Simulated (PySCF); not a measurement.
# Changing the system itself: NaHg, part 3 of 4

PySCF 2.14.0; each run moves one setting of the base script, with the edits that it forces.

**5. Bond 3.139 Å**

Edit 3 changes bond length: 2.803 Å → 3.139 Å.

input.py

```python
from pyscf import gto, scf, mcscf

mol = gto.M(
    atom='Na 0 0 0; Hg 0 0 3.139',
    basis='def2-svp',
    ecp={'Hg': 'def2-svp'},
    charge=0,
    spin=1,
    verbose=4,
)
mf = scf.ROHF(mol)
mf.kernel()
mc = mcscf.CASSCF(mf, 5, 5)
mc.kernel()
mc.analyze()
mf.dip_moment()
print('orbital energies (hartree):', mf.mo_energy[..., max(0, mol.nelec[1]-3):mol.nelec[0]+3].round(4))
```

Run with:

```bash
> OMP_NUM_THREADS=1 python input.py
```

Log:

```text
[... 11 set-up lines left out, the same as in an earlier log ...]
[INPUT]  2 Hg     0.000000000000   0.000000000000   3.139000000000 AA    0.000000000000   0.000000000000   5.931850305010 Bohr   0.0
[... 1 set-up line left out, the same as in an earlier log ...]
nuclear repulsion = 37.0879217592864
[... 22 set-up lines left out, the same as in an earlier log ...]
init E= -302.127600853846
  HOMO = -0.402493285793924  LUMO = -0.365063331849387  gap/eV = 1.01852
cycle= 1 E= -313.842248569359  delta_E= -11.7  |g|= 1.38  |ddm|= 11.3
  HOMO = -0.0226654324115287  LUMO = 0.0562044300688595  gap/eV = 2.14616
cycle= 2 E= -314.120629852488  delta_E= -0.278  |g|= 0.998  |ddm|= 3.23
  HOMO = -0.0390544722609576  LUMO = 0.0400771612546205  gap/eV = 2.15328
cycle= 3 E= -314.332245009671  delta_E= -0.212  |g|= 0.0564  |ddm|= 1.03
  HOMO = -0.0655030188526737  LUMO = 0.0468489773578469  gap/eV = 3.05725
cycle= 4 E= -314.335104815696  delta_E= -0.00286  |g|= 0.0234  |ddm|= 0.347
  HOMO = -0.0642245454659047  LUMO = 0.0501450664439818  gap/eV = 3.11216
cycle= 5 E= -314.335573332622  delta_E= -0.000469  |g|= 0.0117  |ddm|= 0.098
  HOMO = -0.0634725178404096  LUMO = 0.0525249144509682  gap/eV = 3.15645
cycle= 6 E= -314.335726518408  delta_E= -0.000153  |g|= 0.00296  |ddm|= 0.0897
  HOMO = -0.0636387846859634  LUMO = 0.0525776178211656  gap/eV = 3.16241
cycle= 7 E= -314.335737367573  delta_E= -1.08e-05  |g|= 0.000694  |ddm|= 0.0186
  HOMO = -0.0638690541406035  LUMO = 0.0526700453576642  gap/eV = 3.17119
cycle= 8 E= -314.335737917932  delta_E= -5.5e-07  |g|= 0.000107  |ddm|= 0.00282
  HOMO = -0.0638817074877167  LUMO = 0.0526961835228865  gap/eV = 3.17225
cycle= 9 E= -314.335737944542  delta_E= -2.66e-08  |g|= 1.89e-05  |ddm|= 0.000752
  HOMO = -0.0638872969848308  LUMO = 0.0526997497971611  gap/eV = 3.17250
cycle= 10 E= -314.335737945356  delta_E= -8.14e-10  |g|= 2.99e-06  |ddm|= 0.00016
  HOMO = -0.0638877187915838  LUMO = 0.0527003365471212  gap/eV = 3.17252
Extra cycle  E= -314.335737945377  delta_E= -2.11e-11  |g|= 1.4e-06  |ddm|= 1.49e-05
converged SCF energy = -314.335737945377

******** <class 'pyscf.mcscf.mc1step.CASSCF'> ********
CAS (3e+2e, 5o), ncore = 13, nvir = 29
max_cycle_macro = 50
max_cycle_micro = 4
conv_tol = 1e-07
conv_tol_grad = None
orbital rotation max_stepsize = 0.02
orbital rotation threshold for CI restart = 0.01
augmented hessian ah_max_cycle = 30
augmented hessian ah_conv_tol = 1e-12
augmented hessian ah_linear dependence = 1e-14
augmented hessian ah_level shift = 1e-08
augmented hessian ah_start_tol = 2.5
augmented hessian ah_start_cycle = 3
augmented hessian ah_grad_trust_region = 3
kf_trust_region = 3
kf_interval = 4
ci_response_space = 4
ci_grad_trust_region = 3
with_dep4 0
natorb = False
canonicalization = True
sorting_mo_energy = False
ao2mo_level = 2
internal_rotation = False
******** <class 'pyscf.fci.direct_spin1.FCISolver'> ********
max. cycles = 50
conv_tol = 1e-08
davidson only = False
linear dependence = 1e-12
level shift = 0.001
max iter space = 12
nroots = 1
pspace_size = 400
spin = None
CASCI E = -314.339921547042  S^2 = 0.7500000
Set conv_tol_grad to 0.000316228
macro iter   1 ( 21 JK    4 micro), CASSCF E = -314.351074642100  dE = -1.11530951e-02  S^2 = 0.7500000
               |grad[o]|=0.00871  |grad[c]|=0.0186  |ddm|=0.0286  |maxRot[o]|=0.308
macro iter   2 ( 20 JK    4 micro), CASSCF E = -314.354904670277  dE = -3.83002818e-03  S^2 = 0.7500000
               |grad[o]|=0.0116  |grad[c]|=0.0236  |ddm|=0.0142  |maxRot[o]|=0.236
macro iter   3 ( 15 JK    4 micro), CASSCF E = -314.355214004634  dE = -3.09334356e-04  S^2 = 0.7500000
               |grad[o]|=0.0116  |grad[c]|=0.00163  |ddm|=0.00461  |maxRot[o]|=0.0534
macro iter   4 (  8 JK    2 micro), CASSCF E = -314.355224552618  dE = -1.05479843e-05  S^2 = 0.7500000
               |grad[o]|=0.000879  |grad[c]|=0.00175  |ddm|=0.000576  |maxRot[o]|=0.012
macro iter   5 (  7 JK    2 micro), CASSCF E = -314.355225910865  dE = -1.35824712e-06  S^2 = 0.7500000
               |grad[o]|=0.000328  |grad[c]|=0.000231  |ddm|=0.000175  |maxRot[o]|=0.00287
macro iter   6 (  3 JK    1 micro), CASSCF E = -314.355225935027  dE = -2.41624889e-08  S^2 = 0.7500000
               |grad[o]|=4.01e-05  |grad[c]|=8.74e-05  |ddm|=3.52e-05  |maxRot[o]|=0.000322
1-step CASSCF converged in   6 macro ( 74 JK  17 micro) steps
CASSCF canonicalization
Density matrix diagonal elements [1.99174429 1.97595581 0.99978266 0.01625862 0.01625862]
CASSCF energy = -314.355225935027
CASCI E = -314.355225935027  E(CI) = -5.41188625560028  S^2 = 0.7500000
Natural occ [1.99174429 1.97598742 0.99975106 0.01625862 0.01625862]
Natural orbital (expansion on meta-Lowdin AOs) in CAS space
               #1        #2        #3        #4        #5
0 Na 1s          0.00000   0.00043   0.00109   0.00000  -0.00000
0 Na 2s          0.00000   0.00306   0.00971  -0.00000   0.00000
0 Na 3s          0.00000   0.18005   0.96187  -0.00000   0.00000
0 Na 4s          0.00000   0.01546   0.02082  -0.00000   0.00000
0 Na 2px        -0.00000  -0.00000   0.00000  -0.00070   0.00063
0 Na 2py        -0.00000  -0.00000   0.00000   0.00063   0.00070
0 Na 2pz         0.00000   0.00130  -0.00205  -0.00000   0.00000
0 Na 3px        -0.00000  -0.00000   0.00000  -0.13497   0.12068
0 Na 3py        -0.00000  -0.00000   0.00000   0.12299   0.13755
0 Na 3pz        -0.00000  -0.00525  -0.00842   0.00000  -0.00000
0 Na 3dxy        0.02348  -0.00000   0.00000  -0.00000  -0.00000
0 Na 3dyz       -0.00000  -0.00000   0.00000   0.11427   0.12780
0 Na 3dz^2      -0.00000  -0.03220   0.04139   0.00000  -0.00000
0 Na 3dxz       -0.00000  -0.00000   0.00000  -0.12359   0.11051
0 Na 3dx2-y2    -0.00121   0.00000   0.00000  -0.00000   0.00000
1 Hg 5s          0.00000   0.02791  -0.00654   0.00000  -0.00000
1 Hg 6s          0.00000   0.91833  -0.20925  -0.00000   0.00000
1 Hg 7s          0.00000   0.01121  -0.10685  -0.00000   0.00000
1 Hg 8s          0.00000   0.03938  -0.03765  -0.00000   0.00000
1 Hg 9s         -0.00000   0.00130   0.01297   0.00000  -0.00000
1 Hg 10s        -0.00000  -0.07429  -0.00886  -0.00000   0.00000
1 Hg 5px         0.00000   0.00000  -0.00000  -0.12670   0.11327
1 Hg 5py         0.00000   0.00000  -0.00000   0.11327   0.12670
1 Hg 5pz         0.00000   0.00249   0.07385  -0.00000   0.00000
1 Hg 6px         0.00000   0.00000   0.00000  -0.61362   0.54863
1 Hg 6py        -0.00000  -0.00000   0.00000   0.54777   0.61267
1 Hg 6pz        -0.00000  -0.05436  -0.07689  -0.00000   0.00000
1 Hg 7px         0.00000   0.00000   0.00000  -0.30695   0.27447
1 Hg 7py         0.00000   0.00000   0.00000   0.27210   0.30430
1 Hg 7pz        -0.00000  -0.08947  -0.04906  -0.00000   0.00000
1 Hg 5dxy       -0.00000  -0.29335  -0.04184   0.00000  -0.00000
1 Hg 5dyz        0.00000   0.00000   0.00000  -0.00540   0.00483
1 Hg 5dz^2      -0.02958   0.00000   0.00000  -0.00000  -0.00000
1 Hg 5dxz        0.85895  -0.00000   0.00000   0.00000   0.00000
1 Hg 5dx2-y2    -0.00000  -0.00000  -0.00000  -0.00481  -0.00538
1 Hg 6dxy        0.00000   0.13396   0.00805  -0.00000   0.00000
1 Hg 6dyz        0.00000   0.00000  -0.00000   0.01187  -0.01061
1 Hg 6dz^2       0.01777  -0.00000  -0.00000  -0.00000  -0.00000
1 Hg 6dxz        0.51035  -0.00000   0.00000  -0.00000  -0.00000
1 Hg 6dx2-y2    -0.00000  -0.00000   0.00000  -0.03019  -0.03376
1 Hg 5f-3        0.00025  -0.00000   0.00000  -0.00000  -0.00000
1 Hg 5f-2       -0.00000  -0.00000  -0.00000   0.10406   0.11640
1 Hg 5f-1        0.00000   0.00133  -0.00043  -0.00000   0.00000
1 Hg 5f+0       -0.00000  -0.00000  -0.00000  -0.11627   0.10394
1 Hg 5f+1       -0.00001   0.00000   0.00000  -0.00000   0.00000
1 Hg 5f+2       -0.00000   0.00000  -0.00000  -0.13805   0.14172
1 Hg 5f+3        0.00000  -0.00000   0.00000  -0.14172  -0.13805
<mo_coeff-mcscf|mo_coeff-hf>  1      1        1.00000000
<mo_coeff-mcscf|mo_coeff-hf>  2      2        0.99999535
<mo_coeff-mcscf|mo_coeff-hf>  3      3        0.99999909
<mo_coeff-mcscf|mo_coeff-hf>  4      5        0.99405682
<mo_coeff-mcscf|mo_coeff-hf>  5      4        0.99405682
<mo_coeff-mcscf|mo_coeff-hf>  6      6        0.99999999
<mo_coeff-mcscf|mo_coeff-hf>  7      7        0.99999894
<mo_coeff-mcscf|mo_coeff-hf>  8      8        0.86036428
<mo_coeff-mcscf|mo_coeff-hf>  8      9       -0.50967961
<mo_coeff-mcscf|mo_coeff-hf>  9      8        0.50967961
<mo_coeff-mcscf|mo_coeff-hf>  9      9        0.86036428
<mo_coeff-mcscf|mo_coeff-hf>  10     11       0.97622181
<mo_coeff-mcscf|mo_coeff-hf>  11     12       0.97622181
<mo_coeff-mcscf|mo_coeff-hf>  12     13       0.99759327
<mo_coeff-mcscf|mo_coeff-hf>  13     10       0.94561972
<mo_coeff-mcscf|mo_coeff-hf>  14     14       0.99757817
<mo_coeff-mcscf|mo_coeff-hf>  15     15       0.94554924
<mo_coeff-mcscf|mo_coeff-hf>  16     16       0.99998334
<mo_coeff-mcscf|mo_coeff-hf>  17     17       0.65698061
<mo_coeff-mcscf|mo_coeff-hf>  17     20      -0.48495806
<mo_coeff-mcscf|mo_coeff-hf>  17     35       0.48569186
<mo_coeff-mcscf|mo_coeff-hf>  18     18       0.65698061
<mo_coeff-mcscf|mo_coeff-hf>  18     21      -0.48495806
<mo_coeff-mcscf|mo_coeff-hf>  18     36       0.48569186
<mo_coeff-mcscf|mo_coeff-hf>  19     19       0.99999232
<mo_coeff-mcscf|mo_coeff-hf>  20     17       0.57352290
<mo_coeff-mcscf|mo_coeff-hf>  20     20       0.62550316
<mo_coeff-mcscf|mo_coeff-hf>  20     21      -0.47512469
<mo_coeff-mcscf|mo_coeff-hf>  21     18       0.57352290
<mo_coeff-mcscf|mo_coeff-hf>  21     20       0.47512469
<mo_coeff-mcscf|mo_coeff-hf>  21     21       0.62550316
<mo_coeff-mcscf|mo_coeff-hf>  22     22       0.99999575
<mo_coeff-mcscf|mo_coeff-hf>  23     23       0.99995966
<mo_coeff-mcscf|mo_coeff-hf>  24     24       0.99997998
<mo_coeff-mcscf|mo_coeff-hf>  25     25       0.78253307
<mo_coeff-mcscf|mo_coeff-hf>  25     26      -0.62260890
<mo_coeff-mcscf|mo_coeff-hf>  26     25       0.62260865
<mo_coeff-mcscf|mo_coeff-hf>  26     26       0.78253276
<mo_coeff-mcscf|mo_coeff-hf>  27     27       0.98601967
<mo_coeff-mcscf|mo_coeff-hf>  28     28       0.98601967
<mo_coeff-mcscf|mo_coeff-hf>  29     29       0.99998695
<mo_coeff-mcscf|mo_coeff-hf>  30     30       0.93088013
<mo_coeff-mcscf|mo_coeff-hf>  31     31       0.93086621
<mo_coeff-mcscf|mo_coeff-hf>  32     32       0.66351716
<mo_coeff-mcscf|mo_coeff-hf>  32     33       0.63092267
<mo_coeff-mcscf|mo_coeff-hf>  33     32      -0.63092267
<mo_coeff-mcscf|mo_coeff-hf>  33     33       0.66351716
<mo_coeff-mcscf|mo_coeff-hf>  34     36       0.72554803
<mo_coeff-mcscf|mo_coeff-hf>  35     35       0.72554803
<mo_coeff-mcscf|mo_coeff-hf>  36     34       0.99998792
<mo_coeff-mcscf|mo_coeff-hf>  37     37       0.99999945
<mo_coeff-mcscf|mo_coeff-hf>  38     41       0.73328989
<mo_coeff-mcscf|mo_coeff-hf>  38     42      -0.57772023
<mo_coeff-mcscf|mo_coeff-hf>  39     40       0.73328989
<mo_coeff-mcscf|mo_coeff-hf>  39     43      -0.57772023
<mo_coeff-mcscf|mo_coeff-hf>  40     39       0.99588445
<mo_coeff-mcscf|mo_coeff-hf>  41     38       0.99588445
<mo_coeff-mcscf|mo_coeff-hf>  42     40       0.42288575
<mo_coeff-mcscf|mo_coeff-hf>  42     41       0.43203064
<mo_coeff-mcscf|mo_coeff-hf>  42     42       0.45617059
<mo_coeff-mcscf|mo_coeff-hf>  42     43       0.65300778
<mo_coeff-mcscf|mo_coeff-hf>  43     40      -0.43203064
<mo_coeff-mcscf|mo_coeff-hf>  43     41       0.42288575
<mo_coeff-mcscf|mo_coeff-hf>  43     42       0.65300778
<mo_coeff-mcscf|mo_coeff-hf>  43     43      -0.45617059
<mo_coeff-mcscf|mo_coeff-hf>  44     44       0.99999975
<mo_coeff-mcscf|mo_coeff-hf>  45     45       0.99999990
<mo_coeff-mcscf|mo_coeff-hf>  46     46       1.00000000
<mo_coeff-mcscf|mo_coeff-hf>  47     47       1.00000000
** Largest CI components **
  [alpha occ-orbitals] [beta occ-orbitals]            CI coefficient
  [0 1 2]              [0 1]                           0.991829175754
 ** Mulliken pop on meta-lowdin orthogonal AOs  **
 ** Mulliken pop  **
pop of  0 Na 1s           2.00000
pop of  0 Na 2s           1.99980
pop of  0 Na 3s           1.02997
pop of  0 Na 4s           0.01898
pop of  0 Na 2px          1.99999
pop of  0 Na 2py          1.99999
pop of  0 Na 2pz          1.99993
pop of  0 Na 3px          0.02331
pop of  0 Na 3py          0.01307
pop of  0 Na 3pz          0.02848
pop of  0 Na 3dxy         0.00110
pop of  0 Na 3dyz         0.02318
pop of  0 Na 3dz^2        0.04310
pop of  0 Na 3dxz         0.04924
pop of  0 Na 3dx2-y2      0.00241
pop of  1 Hg 5s           1.78112
pop of  1 Hg 6s           1.91263
pop of  1 Hg 7s           0.01611
pop of  1 Hg 8s           0.04622
pop of  1 Hg 9s           0.00076
pop of  1 Hg 10s          0.19078
pop of  1 Hg 5px          1.65560
pop of  1 Hg 5py          1.65560
pop of  1 Hg 5pz          1.66405
pop of  1 Hg 6px          0.22705
pop of  1 Hg 6py          0.22627
pop of  1 Hg 6pz          0.25397
pop of  1 Hg 7px          0.13515
pop of  1 Hg 7py          0.12665
pop of  1 Hg 7pz          0.19407
pop of  1 Hg 5dxy         1.46717
pop of  1 Hg 5dyz         1.47184
pop of  1 Hg 5dz^2        1.47837
pop of  1 Hg 5dxz         1.47129
pop of  1 Hg 5dx2-y2      1.48129
pop of  1 Hg 6dxy         0.32860
pop of  1 Hg 6dyz         0.45306
pop of  1 Hg 6dz^2        0.51921
pop of  1 Hg 6dxz         0.51937
pop of  1 Hg 6dx2-y2      0.48918
pop of  1 Hg 5f-3         0.00000
pop of  1 Hg 5f-2         0.00040
pop of  1 Hg 5f-1         0.00001
pop of  1 Hg 5f+0         0.00040
pop of  1 Hg 5f+1         0.00000
pop of  1 Hg 5f+2         0.00064
pop of  1 Hg 5f+3         0.00064
 ** Mulliken atomic charges  **
charge of    0Na =     -0.23254
charge of    1Hg =      0.23254
Mulliken spin population analysis on meta-Lowdin AOs:
 ** Mulliken pop on meta-lowdin orthogonal AOs  **
 ** Mulliken pop  **
pop of  0 Na 1s           0.00000
pop of  0 Na 2s           0.00009
pop of  0 Na 3s           0.92616
pop of  0 Na 4s           0.00044
pop of  0 Na 2px         -0.00000
pop of  0 Na 2py         -0.00000
pop of  0 Na 2pz          0.00000
pop of  0 Na 3px          0.00000
pop of  0 Na 3py          0.00000
pop of  0 Na 3pz          0.00007
pop of  0 Na 3dxy         0.00000
pop of  0 Na 3dyz         0.00000
pop of  0 Na 3dz^2        0.00170
pop of  0 Na 3dxz         0.00000
pop of  0 Na 3dx2-y2      0.00000
pop of  1 Hg 5s           0.00004
pop of  1 Hg 6s           0.04262
pop of  1 Hg 7s           0.01141
pop of  1 Hg 8s           0.00141
pop of  1 Hg 9s           0.00017
pop of  1 Hg 10s          0.00008
pop of  1 Hg 5px         -0.00000
pop of  1 Hg 5py          0.00000
pop of  1 Hg 5pz          0.00545
pop of  1 Hg 6px          0.00000
pop of  1 Hg 6py          0.00000
pop of  1 Hg 6pz          0.00594
pop of  1 Hg 7px          0.00000
pop of  1 Hg 7py          0.00000
pop of  1 Hg 7pz          0.00244
pop of  1 Hg 5dxy         0.00185
pop of  1 Hg 5dyz        -0.00000
pop of  1 Hg 5dz^2        0.00000
pop of  1 Hg 5dxz         0.00003
pop of  1 Hg 5dx2-y2     -0.00000
pop of  1 Hg 6dxy         0.00008
pop of  1 Hg 6dyz        -0.00000
pop of  1 Hg 6dz^2        0.00000
pop of  1 Hg 6dxz         0.00001
pop of  1 Hg 6dx2-y2     -0.00000
pop of  1 Hg 5f-3         0.00000
pop of  1 Hg 5f-2         0.00000
pop of  1 Hg 5f-1         0.00000
pop of  1 Hg 5f+0         0.00000
pop of  1 Hg 5f+1         0.00000
pop of  1 Hg 5f+2         0.00000
pop of  1 Hg 5f+3         0.00000
 ** Mulliken atomic charges  **
charge of    0Na =     10.07153
charge of    1Hg =     19.92847
spop of 0 Na 1s         0.00000
spop of 0 Na 2s         0.00009
spop of 0 Na 3s         0.92616
spop of 0 Na 4s         0.00044
spop of 0 Na 2px       -0.00000
spop of 0 Na 2py       -0.00000
spop of 0 Na 2pz        0.00000
spop of 0 Na 3px        0.00000
spop of 0 Na 3py        0.00000
spop of 0 Na 3pz        0.00007
spop of 0 Na 3dxy       0.00000
spop of 0 Na 3dyz       0.00000
spop of 0 Na 3dz^2      0.00170
spop of 0 Na 3dxz       0.00000
spop of 0 Na 3dx2-y2    0.00000
spop of 1 Hg 5s         0.00004
spop of 1 Hg 6s         0.04262
spop of 1 Hg 7s         0.01141
spop of 1 Hg 8s         0.00141
spop of 1 Hg 9s         0.00017
spop of 1 Hg 10s        0.00008
spop of 1 Hg 5px       -0.00000
spop of 1 Hg 5py        0.00000
spop of 1 Hg 5pz        0.00545
spop of 1 Hg 6px        0.00000
spop of 1 Hg 6py        0.00000
spop of 1 Hg 6pz        0.00594
spop of 1 Hg 7px        0.00000
spop of 1 Hg 7py        0.00000
spop of 1 Hg 7pz        0.00244
spop of 1 Hg 5dxy       0.00185
spop of 1 Hg 5dyz      -0.00000
spop of 1 Hg 5dz^2      0.00000
spop of 1 Hg 5dxz       0.00003
spop of 1 Hg 5dx2-y2   -0.00000
spop of 1 Hg 6dxy       0.00008
spop of 1 Hg 6dyz      -0.00000
spop of 1 Hg 6dz^2      0.00000
spop of 1 Hg 6dxz       0.00001
spop of 1 Hg 6dx2-y2   -0.00000
spop of 1 Hg 5f-3       0.00000
spop of 1 Hg 5f-2       0.00000
spop of 1 Hg 5f-1       0.00000
spop of 1 Hg 5f+0       0.00000
spop of 1 Hg 5f+1       0.00000
spop of 1 Hg 5f+2       0.00000
spop of 1 Hg 5f+3       0.00000
Mulliken atomic spins:
spin of  0Na =      0.92847
spin of  1Hg =      0.07153
Dipole moment(X, Y, Z, Debye): -0.00000,  0.00000,  1.55676
orbital energies (hartree): [-0.6206 -0.6206 -0.3506 -0.0639  0.0527  0.0527  0.0633]
```

Wall time 4.4 s (1 thread of Arm Neoverse N1, shared host).

Result: E(SCF) = -314.335738 Eh (-0.2150 eV from the base), 10 cycles, E(CAS) − E(SCF) = -0.01949 Eh, μ = 1.56 D (of the SCF density).

Natural occupations of the active orbitals: 1.99, 1.98, 1.00, 0.02, 0.02. All lie within 0.1 of a whole number.

[end of part 3 of 4]
